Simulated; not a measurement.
# NbSb4Pt: one candidate structure, part 3 of 3

Where does NbSb4Pt go from the start given, HoCdCu4 type (F-43m, No. 216)?

DFT PBE, scalar-relativistic, plane waves, PAW.

## (4) Full relaxation

File input.yaml:

```yaml
crystal:
  lattice:
    - [0.0, 4.200423576, 4.200423576]
    - [4.200423576, 0.0, 4.200423576]
    - [4.200423576, 4.200423576, 0.0]
  atoms:
    - { symbol: Nb, position: [0.75, 0.75, 0.75] }
    - { symbol: Sb, position: [0.874441329, 0.3751862237, 0.3751862237] }
    - { symbol: Sb, position: [0.3751862237, 0.3751862237, 0.3751862237] }
    - { symbol: Sb, position: [0.3751862237, 0.874441329, 0.3751862237] }
    - { symbol: Sb, position: [0.3751862237, 0.3751862237, 0.874441329] }
    - { symbol: Pt, position: [0.0, 0.0, 0.0] }
basis:
  ecutwfc: 420
kpoints:
  mp_grid: { grid: [8, 8, 8] }
hamiltonian:
  xc: pbe
scf:
  occupations: { method: gaussian, width: 0.1 }
output:
  forces: true
  stress: true
  eigenvalues: true
relax:
  adjacent_minimum: "off"
  f_tol: 0.01
  max_steps: 80
  cell: { stress_tol: 0.05 }
```

Launch:

```bash
$ dft run input.yaml --threads 1 --pin off --max-ram 2560MiB --backend cpu --events-out ev --progress --plain --runs-dir out
```

The program printed:

```text
Warning: RAYON_NUM_THREADS=1 ignored (pool sized by the plan → 1); use --threads N
Engine: dft, aarch64-unknown-linux-gnu
Pseudopotentials: kind: paw
Pseudopotential: Nb, paw, valence charge 13, recommended cutoff 420 eV (normal), Nb.paw
Pseudopotential: Sb, paw, valence charge 15, recommended cutoff 420 eV (normal), Sb.paw
Pseudopotential: Pt, paw, valence charge 18, recommended cutoff 420 eV (normal), Pt.paw
Functional definition: PBE
  parameter kappa = 0.804
  parameter beta = 0.06672455060314922
  exchange = pbe_x(kappa = kappa, mu = beta*pi^2/3)
  correlation = pbe_c(beta = beta)
Crystal: 6 atoms, lattice volume = 148.221 Å³
Basis set: ecut = 420 eV, 2891 PW (Γ), exchange–correlation on 80×80×80 points (8 copies of the dense FFT grid, shifted against one another)
Bands: 55, of which v1, the nominal top of the filled ones, is band 46 counted from 1 (45 counted from 0)
Symmetry: 24 space group operations
Space group: F-43m (ITA 216), of the structure as read, at distance tolerance 5.3e-5 Å
k-points: 29 of 512 (time reversal used)
Non-local potential: Nb, projectors of the file, l = 0: 3, l = 1: 2, l = 2: 2, l = 3: 1
Non-local potential: Sb, projectors of the file, l = 0: 2, l = 1: 2, l = 2: 2, l = 3: 2
Non-local potential: Pt, projectors of the file, l = 0: 3, l = 1: 2, l = 2: 2, l = 3: 1
PAW form: soft (Blöchl's): semilocal exchange-correlation on the pseudo side does not see the compensation charge
PAW one-centre angular grid: Nb, 590 points (default); XC on 64 Gauss nodes
PAW one-centre angular grid: Sb, 590 points (default); XC on 64 Gauss nodes
PAW one-centre angular grid: Pt, 590 points (default); XC on 64 Gauss nodes
Initial density: superposition of atomic densities (neutral atoms: chi_scale 0, normalization atom), corrected by the library's trained network
Initial wavefunctions: pseudopotential atomic-orbital guess
Functional: x = pbe(κ = 0.804, μ = 0.2195149727645171), c = pbe(β = 0.06672455060314922)
SCF iter   1: F=—  HF=-43008.006722 eV  |F-HF|=—  |Δ(HF+E_count)|=         —  Δρ=4.64e-3  dr2=8.76e-2  ethr=1.77e-3  ⟨swp⟩=6.2  Hψ=5984  notcnv=0
preconditioner: auto → Kerker (q_TF=auto, 2.515 Å⁻¹)  [metal: Δε(μ)=0.014 eV  Ē_g=6.010 eV  σ=0.100 eV  W_gap=0.08  n_scr=50 (ndim 8)  ℏωp=18.0 eV  f_vac=0.000  D(μ)=7.48/eV (n_scr^D=64)]
SCF iter   2: F=—  HF=-43008.003111 eV  |F-HF|=—  |Δ(HF+E_count)|=   3.61e-3  Δρ=2.67e-3  dr2=2.83e-2  ethr=9.62e-5  ⟨swp⟩=1.1  Hψ=1858  notcnv=0
SCF iter   3: F=—  HF=-43008.001163 eV  |F-HF|=—  |Δ(HF+E_count)|=   1.95e-3  Δρ=5.28e-4  dr2=7.06e-4  ethr=3.11e-5  ⟨swp⟩=1.6  Hψ=1557  notcnv=0
SCF iter   4: F=—  HF=-43008.001149 eV  |F-HF|=—  |Δ(HF+E_count)|=   1.43e-5  Δρ=1.90e-4  dr2=7.36e-5  ethr=7.76e-7  ⟨swp⟩=2.0  Hψ=1960  notcnv=0
SCF iter   5: F=—  HF=-43008.001131 eV  |F-HF|=—  |Δ(HF+E_count)|=   1.84e-5  Δρ=4.38e-5  dr2=5.96e-6  ethr=8.09e-8  ⟨swp⟩=2.1  Hψ=2079  notcnv=0
SCF iter   6: F=—  HF=-43008.001130 eV  |F-HF|=—  |Δ(HF+E_count)|=   1.90e-7  Δρ=1.53e-5  dr2=6.29e-7  ethr=6.54e-9  ⟨swp⟩=2.0  Hψ=2014  notcnv=0
SCF iter   7: F=-43008.001130 eV  HF=-43008.001130 eV  |F-HF|=1.90e-8  |Δ(HF+E_count)|=  8.00e-11  Δρ=3.82e-6  dr2=3.15e-8  ethr=1.10e-10  ⟨swp⟩=9.4  Hψ=6799  notcnv=0
SCF 1 converged in 7 iterations: F = -43008.001130 eV  dr2 = 3.15e-8
relax step   1: F+E_penalty+E_count = -43008.00113047 eV  Δ(F+E_penalty+E_count) = +0.000e0 eV  max|allowed force component| = 6.704e-2 eV/Å  Δτ_max = 0.0000 Å  P = -0.304 GPa  Ω = 148.221 Å³  (7 SCF iters, dr2 threshold 1.00e-7 eV, accepted)
Crystal: 6 atoms, lattice volume = 147.147 Å³
Initial density: handed on by an earlier stage of this run
Initial wavefunctions: those handed on with the density
iter 1 solved again at ethr=2.45e-6 eV; its pass at ethr=3.10e-3 eV (dr2=2.23e-3 eV) is discarded
SCF iter   1: F=—  HF=-43007.998400 eV  |F-HF|=—  |Δ(HF+E_count)|=         —  Δρ=1.04e-3  dr2=2.37e-3  ethr=2.45e-6  ⟨swp⟩=2.2  Hψ=7047  notcnv=0
preconditioner: auto → Kerker (q_TF=auto, 2.518 Å⁻¹)  [metal: Δε(μ)=0.010 eV  Ē_g=6.022 eV  σ=0.100 eV  W_gap=0.06  n_scr=50 (ndim 8)  ℏωp=18.1 eV  f_vac=0.000  D(μ)=7.42/eV (n_scr^D=64)]
SCF iter   2: F=—  HF=-43007.998235 eV  |F-HF|=—  |Δ(HF+E_count)|=   1.65e-4  Δρ=5.38e-4  dr2=5.65e-4  ethr=2.45e-6  ⟨swp⟩=1.0  Hψ=1596  notcnv=0
SCF iter   3: F=—  HF=-43007.998197 eV  |F-HF|=—  |Δ(HF+E_count)|=   3.80e-5  Δρ=1.04e-4  dr2=2.07e-5  ethr=6.21e-7  ⟨swp⟩=1.3  Hψ=1609  notcnv=0
SCF iter   4: F=—  HF=-43007.998183 eV  |F-HF|=—  |Δ(HF+E_count)|=   1.39e-5  Δρ=1.97e-5  dr2=4.75e-7  ethr=2.28e-8  ⟨swp⟩=2.0  Hψ=2037  notcnv=0
iter 5 did not close the SCF: its close was put off for the readings that it lacked (scf_convergence_deferred on its scf_iter line)
SCF iter   5: F=-43007.998183 eV  HF=-43007.998183 eV  |F-HF|=1.72e-8  |Δ(HF+E_count)|=   4.92e-8  Δρ=4.78e-6  dr2=3.96e-8  ethr=5.22e-10  ⟨swp⟩=2.0  Hψ=2442  notcnv=0
SCF iter   6: F=-43007.998183 eV  HF=-43007.998183 eV  |F-HF|=1.16e-10  |Δ(HF+E_count)|=   3.49e-9  Δρ=1.51e-6  dr2=3.78e-9  ethr=4.35e-11  ⟨swp⟩=2.4  Hψ=5747  notcnv=0
SCF 2 converged in 6 iterations: F = -43007.998183 eV  dr2 = 3.78e-9
relax step   2: F+E_penalty+E_count = -43007.99818301 eV  Δ(F+E_penalty+E_count) = +2.947e-3 eV  max|allowed force component| = 1.414e-1 eV/Å  Δτ_max = 0.0137 Å  P = +0.258 GPa  Ω = 147.147 Å³  energy of the carried Pulay correction = +2.677e-4 eV  (6 SCF iters, dr2 threshold 2.81e-7 eV, rejected (line search))
Crystal: 6 atoms, lattice volume = 147.636 Å³
iter 1 solved again at ethr=5.21e-7 eV; its pass at ethr=3.10e-3 eV (dr2=4.74e-4 eV) is discarded
SCF iter   1: F=—  HF=-43008.002946 eV  |F-HF|=—  |Δ(HF+E_count)|=         —  Δρ=5.88e-4  dr2=5.32e-4  ethr=5.21e-7  ⟨swp⟩=3.0  Hψ=7399  notcnv=0
preconditioner: auto → Kerker (q_TF=auto, 2.517 Å⁻¹)  [metal: Δε(μ)=0.017 eV  Ē_g=6.010 eV  σ=0.100 eV  W_gap=0.10  n_scr=50 (ndim 8)  ℏωp=18.1 eV  f_vac=0.000  D(μ)=7.59/eV (n_scr^D=64)]
SCF iter   2: F=—  HF=-43008.002916 eV  |F-HF|=—  |Δ(HF+E_count)|=   2.98e-5  Δρ=3.22e-4  dr2=1.45e-4  ethr=5.21e-7  ⟨swp⟩=1.0  Hψ=1596  notcnv=0
SCF iter   3: F=—  HF=-43008.002910 eV  |F-HF|=—  |Δ(HF+E_count)|=   6.38e-6  Δρ=5.91e-5  dr2=6.56e-6  ethr=1.59e-7  ⟨swp⟩=1.4  Hψ=1625  notcnv=0
SCF iter   4: F=—  HF=-43008.002906 eV  |F-HF|=—  |Δ(HF+E_count)|=   3.75e-6  Δρ=1.08e-5  dr2=1.06e-7  ethr=7.21e-9  ⟨swp⟩=2.0  Hψ=2035  notcnv=0
SCF iter   5: F=—  HF=-43008.002906 eV  |F-HF|=—  |Δ(HF+E_count)|=   2.96e-9  Δρ=2.50e-6  dr2=1.07e-8  ethr=1.17e-10  ⟨swp⟩=2.0  Hψ=2371  notcnv=0
SCF iter   6: F=—  HF=-43008.002906 eV  |F-HF|=—  |Δ(HF+E_count)|=  5.75e-10  Δρ=7.58e-7  dr2=9.47e-10  ethr=1.17e-11  ⟨swp⟩=3.0  Hψ=2750  notcnv=0
SCF iter   7: F=-43008.002906 eV  HF=-43008.002906 eV  |F-HF|=1.46e-11  |Δ(HF+E_count)|=  1.75e-10  Δρ=1.63e-7  dr2=5.27e-11  ethr=1.00e-12  ⟨swp⟩=3.8  Hψ=6690  notcnv=0
SCF 3 converged in 7 iterations: F = -43008.002906 eV  dr2 = 5.27e-11
relax step   3: F+E_penalty+E_count = -43008.00290617 eV  Δ(F+E_penalty+E_count) = -1.776e-3 eV  max|allowed force component| = 1.315e-3 eV/Å  Δτ_max = 0.0044 Å  P = -0.012 GPa  Ω = 147.636 Å³  energy of the carried Pulay correction = +1.457e-4 eV  (7 SCF iters, accepted)
Initial wavefunctions: pseudopotential atomic-orbital guess (no wavefunctions were taken with the density)
iter 1 solved again at ethr=6.16e-7 eV; its pass at ethr=3.10e-3 eV (dr2=5.61e-4 eV) is discarded
SCF iter   1: F=—  HF=-43008.002753 eV  |F-HF|=—  |Δ(HF+E_count)|=         —  Δρ=5.69e-6  dr2=7.29e-9  ethr=6.16e-7  ⟨swp⟩=3.0  Hψ=9739  notcnv=0
eigensolver tolerance schedule: the retry pair's looser diagonalisation over-reported the residual by 76917.15 of it (diagonalisation noise at an unbounded share of the residual, at the tolerance the schedule requests for it); recorded, not acted on — ethr = c·dr2/N_el stays at c = 1.0e-1
preconditioner: auto → Kerker (q_TF=auto, 2.517 Å⁻¹)  [metal: Δε(μ)=0.018 eV  Ē_g=6.009 eV  σ=0.100 eV  W_gap=0.10  n_scr=50 (ndim 8)  ℏωp=18.1 eV  f_vac=0.000  D(μ)=7.58/eV (n_scr^D=64)]
SCF iter   2: F=—  HF=-43008.002746 eV  |F-HF|=—  |Δ(HF+E_count)|=   7.06e-6  Δρ=3.00e-6  dr2=2.13e-9  ethr=8.01e-12  ⟨swp⟩=3.8  Hψ=3590  notcnv=0
SCF iter   3: F=—  HF=-43008.002746 eV  |F-HF|=—  |Δ(HF+E_count)|=   2.90e-9  Δρ=4.52e-7  dr2=8.22e-11  ethr=2.34e-12  ⟨swp⟩=2.1  Hψ=2893  notcnv=0
iter 4 did not close the SCF: its close was put off for the readings that it lacked (scf_convergence_deferred on its scf_iter line)
SCF iter   4: F=-43008.002746 eV  HF=-43008.002746 eV  |F-HF|=0.00e0  |Δ(HF+E_count)|=  5.09e-11  Δρ=1.31e-7  dr2=1.36e-11  ethr=1.00e-12  ⟨swp⟩=1.0  Hψ=1595  notcnv=0
iter 5 did not close the SCF: its close was put off for the readings that it lacked (scf_convergence_deferred on its scf_iter line)
SCF iter   5: F=-43008.002746 eV  HF=-43008.002746 eV  |F-HF|=0.00e0  |Δ(HF+E_count)|=    0.00e0  Δρ=2.25e-8  dr2=6.18e-13  ethr=1.00e-12  ⟨swp⟩=1.0  Hψ=1595  notcnv=0
iter 6 did not close the SCF: its close was put off for the readings that it lacked (scf_convergence_deferred on its scf_iter line)
SCF iter   6: F=-43008.002746 eV  HF=-43008.002746 eV  |F-HF|=2.91e-11  |Δ(HF+E_count)|=  7.28e-12  Δρ=5.31e-9  dr2=7.73e-14  ethr=1.00e-12  ⟨swp⟩=1.0  Hψ=1595  notcnv=0
iter 7 did not close the SCF: its close was put off for the readings that it lacked (scf_convergence_deferred on its scf_iter line)
SCF iter   7: F=-43008.002746 eV  HF=-43008.002746 eV  |F-HF|=1.46e-11  |Δ(HF+E_count)|=  7.28e-12  Δρ=2.30e-9  dr2=9.49e-15  ethr=1.00e-12  ⟨swp⟩=1.0  Hψ=1595  notcnv=0
SCF iter   8: F=-43008.002746 eV  HF=-43008.002746 eV  |F-HF|=1.46e-11  |Δ(HF+E_count)|=    0.00e0  Δρ=8.92e-10  dr2=1.23e-15  ethr=1.00e-12  ⟨swp⟩=1.0  Hψ=3306  notcnv=0
SCF 4 converged in 8 iterations: F = -43008.002746 eV  dr2 = 1.23e-15
relax step   4: F+E_penalty+E_count = -43008.00274622 eV  Δ(F+E_penalty+E_count) = +1.600e-4 eV  max|allowed force component| = 1.314e-3 eV/Å  Δτ_max = 0.0000 Å  P = -0.011 GPa  Ω = 147.636 Å³  stress off target by 1.12e-2 GPa  SCF on the basis re-selected at this cell (its energy is not comparable with the rows above)  (8 SCF iters)
basis re-selected at this cell: Δ(F+E_penalty+E_count) = +1.600e-4 eV, ΔP = +0.001 GPa vs the last step (what re-selecting the basis moved, of the pressure what is left beyond the Pulay correction that the steps carried, after the strain that the cell walked since its last selection, with what the two solves' SCF thresholds leave and, on support functions, any second-order correction that the steps lacked; it is no measure of the basis error at this ecutwfc). This SCF's stress stands 1.12e-2 GPa from its target on what of the cell is left free (relax.cell.stress_tol is 5.00e-2 GPa) and its largest allowed force component is 1.31e-3 eV/Å (relax.f_tol is 1.00e-2 eV/Å): within both
SCF converged after 8 iterations
Free energy (F): -43008.002746 eV
Harris-Foulkes:  -43008.002746 eV  (|F-HF|=1.46e-11)
Internal energy: -43007.964851 eV  (E = F + TS)
E sigma→0 (E₀):  -43007.983799 eV
Entropy (-TS):   -0.037895 eV (-6.316 meV/atom)
Fermi energy:    13.034485 eV
--- Per-component energies (eV) ---
  E_band       = -940.914199
  E_kinetic    = 1854.798865
  E_local      = -8709.272234  (includes V_loc(G=0)·N_el)
  E_nonlocal   = 1772.941444
  E_hartree    = 3703.743677
  E_xc         = -987.550584
  E_vxc        = -895.827035  (∫ρ·V_xc dr)
  E_paw        = -30828.068725  (= ΣΔE_a)
  E_vpaw       = -2371.042787  (= ΣTr[D̂ρ^β])
  E_aug_tail   = 0.000197  (compensation charges beyond the density's cutoff)
  E_ewald      = -9814.557491
  E_smearing   = -0.037895  (= −TS)
  E_closure    = 0.000000  (closes the sum)
  Σ components = -43008.002746   (vs F -43008.002746, Δ=0.00e0)
--- Forces (eV/Å), atoms counted from 1 ---
  atom   1  Nb    -0.00000000    -0.00000000    -0.00000000
  atom   2  Sb    -0.00131392     0.00131392     0.00131392
  atom   3  Sb    -0.00131392    -0.00131392    -0.00131392
  atom   4  Sb     0.00131392    -0.00131392     0.00131392
  atom   5  Sb     0.00131392     0.00131392    -0.00131392
  atom   6  Pt    -0.00000000     0.00000000     0.00000000
  max |Σ_I F_I| component: 5.44e-17 eV/Å
--- Stress (GPa, compression-positive) ---
       -0.011196       0.000000       0.000000
        0.000000      -0.011196       0.000000
        0.000000       0.000000      -0.011196
  P = ⅓ Tr σ = -0.0112 GPa (-0.112 kbar)
--- Band table (eV; the first three rows and the last of 29) ---
  k-point 0: bands = ["-84.0323", "-42.7627", "-38.2796", "-38.2796", "-38.2796", "-18.7712", "-18.7712", "-18.7712", "-16.6474", "-16.5658", "-16.5658", "-16.5658", "-16.5594", "-16.5594", "-16.3944", "-16.3944", "-16.3944", "-16.3495", "-16.3495", "-16.3495", "-16.3415", "-16.3415", "-16.3415", "-16.3319", "-16.3319", "-16.2623", "-16.2623", "-16.2623", "-0.4039", "5.0601", "5.0601", "5.0601", "5.5276", "8.0515", "8.0515", "8.0515", "9.0848", "9.0848", "10.8321", "11.5615", "11.5615", "11.5615", "12.2155", "12.2155", "13.7681", "13.7681", "13.7681", "14.6225", "14.6225", "15.0443", "15.0443", "15.0443", "15.4924", "17.2058", "17.2058"]
  k-point 1: bands = ["-84.0323", "-42.7627", "-38.2796", "-38.2796", "-38.2796", "-18.7712", "-18.7712", "-18.7712", "-16.6403", "-16.5632", "-16.5626", "-16.5626", "-16.5517", "-16.5517", "-16.3947", "-16.3923", "-16.3923", "-16.3590", "-16.3507", "-16.3507", "-16.3435", "-16.3435", "-16.3415", "-16.3329", "-16.3329", "-16.2713", "-16.2713", "-16.2623", "-0.3251", "4.1763", "4.9891", "4.9891", "6.2969", "8.1561", "8.1849", "8.1849", "9.2027", "9.2027", "11.1122", "11.5199", "11.5199", "11.6120", "12.1844", "12.1844", "13.3257", "13.5876", "13.5876", "14.3311", "14.3311", "14.7643", "15.6139", "15.6139", "16.5026", "16.8130", "16.8130"]
  k-point 2: bands = ["-84.0323", "-42.7627", "-38.2796", "-38.2796", "-38.2796", "-18.7712", "-18.7712", "-18.7712", "-16.6236", "-16.5604", "-16.5604", "-16.5528", "-16.5236", "-16.5236", "-16.3971", "-16.3867", "-16.3867", "-16.3840", "-16.3595", "-16.3595", "-16.3478", "-16.3478", "-16.3415", "-16.3344", "-16.3344", "-16.2941", "-16.2941", "-16.2623", "-0.1007", "3.1869", "4.8385", "4.8385", "6.7086", "8.4499", "8.4499", "8.8672", "9.5930", "9.5930", "11.2431", "11.4025", "11.4025", "11.9619", "12.1194", "12.1194", "13.0385", "13.1847", "13.1847", "14.1648", "14.1648", "14.6999", "15.5817", "15.5817", "15.6181", "16.7045", "16.7045"]
  k-point 28: bands = ["-84.0323", "-42.7627", "-38.2796", "-38.2796", "-38.2796", "-18.7711", "-18.7711", "-18.7711", "-16.5402", "-16.5389", "-16.5367", "-16.5365", "-16.4562", "-16.4548", "-16.4379", "-16.4367", "-16.3844", "-16.3839", "-16.3785", "-16.3785", "-16.3534", "-16.3533", "-16.3481", "-16.3471", "-16.3389", "-16.3388", "-16.3192", "-16.3190", "1.1772", "1.2116", "4.1879", "4.1916", "8.7625", "8.7762", "8.8192", "9.0131", "10.8252", "11.0083", "11.0690", "11.1331", "11.2208", "11.8035", "12.0122", "12.0413", "12.9229", "12.9597", "13.4318", "13.6743", "13.7453", "14.2975", "15.4348", "15.6380", "15.6632", "16.4308", "16.7369"]
--- Relaxed structure (3 steps of the walk, 2 accepted, 1 SCFs on fresh bases) ---
  F+E_penalty+E_count = -43008.00274622 eV   max|allowed force component| = 1.314e-3 eV/Å   (the final SCF, on the basis selected at the relaxed cell)
  cell:  # Å, volume = 147.6358 Å³
    - [2.547686016447792e-35, 4.194889604105933, 4.194889604105933]
    - [4.194889604105933, 3.057223219737354e-34, 4.194889604105933]
    - [4.194889604105933, 4.194889604105933, -3.0572232197373543e-34]
  atoms:
    - { symbol: Nb, position: [0.7499999999999999, 0.7499999999999999, 0.7499999999999999] }
    - { symbol: Sb, position: [0.8753503914108832, 0.3748832028630388, 0.3748832028630388] }
    - { symbol: Sb, position: [0.3748832028630388, 0.3748832028630388, 0.3748832028630388] }
    - { symbol: Sb, position: [0.3748832028630388, 0.8753503914108832, 0.3748832028630388] }
    - { symbol: Sb, position: [0.3748832028630388, 0.3748832028630388, 0.8753503914108832] }
    - { symbol: Pt, position: [-1.8503717079240055e-17, -1.8520924902099964e-17, -1.8503717079240055e-17] }
```

Run time: 87 s. Hardware: 1 thread of Arm Neoverse V2, shared host; peak memory 0.5 GiB.

The steps of the relaxation:

| step | energy from step 1 (eV/cell) | largest force component (eV/Å) | pressure (GPa) | volume (Å³) |
| --- | --- | --- | --- | --- |
| 1 | 0.0000 | 0.0670 | -0.30 | 148.22 |
| 2 | 0.0029 | 0.1414 | 0.26 | 147.15 |
| 3 | -0.0018 | 0.0013 | -0.01 | 147.64 |
| 4 | -0.0016 | 0.0013 | -0.01 | 147.64 |

Step 1 is the start. Step 4 repeats the geometry before it on a plane-wave basis chosen anew for that cell, so its energy need not be comparable with the rows above. Step 2 was tried and not accepted.

Lengths and angles in the start's conventional setting:

|  | before | after | change |
| --- | --- | --- | --- |
| a (Å) | 8.401 | 8.390 | -0.1 % |
| b (Å) | 8.401 | 8.390 | -0.1 % |
| c (Å) | 8.401 | 8.390 | -0.1 % |
| volume (Å³/atom) | 24.70 | 24.61 | -0.4 % |
| shortest distance (Å) | 2.966 | 2.963 | -0.1 % |
| space group (0.01 Å) | F-43m | F-43m | same |

The run keeps the 24 symmetry operations of the start, so it could not have lowered the symmetry.

## (5) Results

What follows sums up all 3 parts. Changes of volume or cell count from the first structure of part 1.

Formation energies count from the elements, computed with the same settings in runs not shown here.

```
                          quantity                                                                      value
               cell (conventional)  a = 8.390 Å, b = 8.390 Å, c = 8.390 Å, α = 90.00°, β = 90.00°, γ = 90.00°
                       space group                                                            F-43m (No. 216)
                            volume                                                              24.61 Å³/atom
                   gap on the mesh                                                               none (metal)
formation energy from the elements                                                             +0.878 eV/atom
```

**Reading.** The space group stayed F-43m, and from the first guess the volume went from 22.18 to 24.61 Å³/atom. The formation energy of +0.88 eV/atom is positive, so the elements lie lower than this structure; another structure of the compound can lie lower. The runs treat Pt, Sb without spin-orbit coupling.
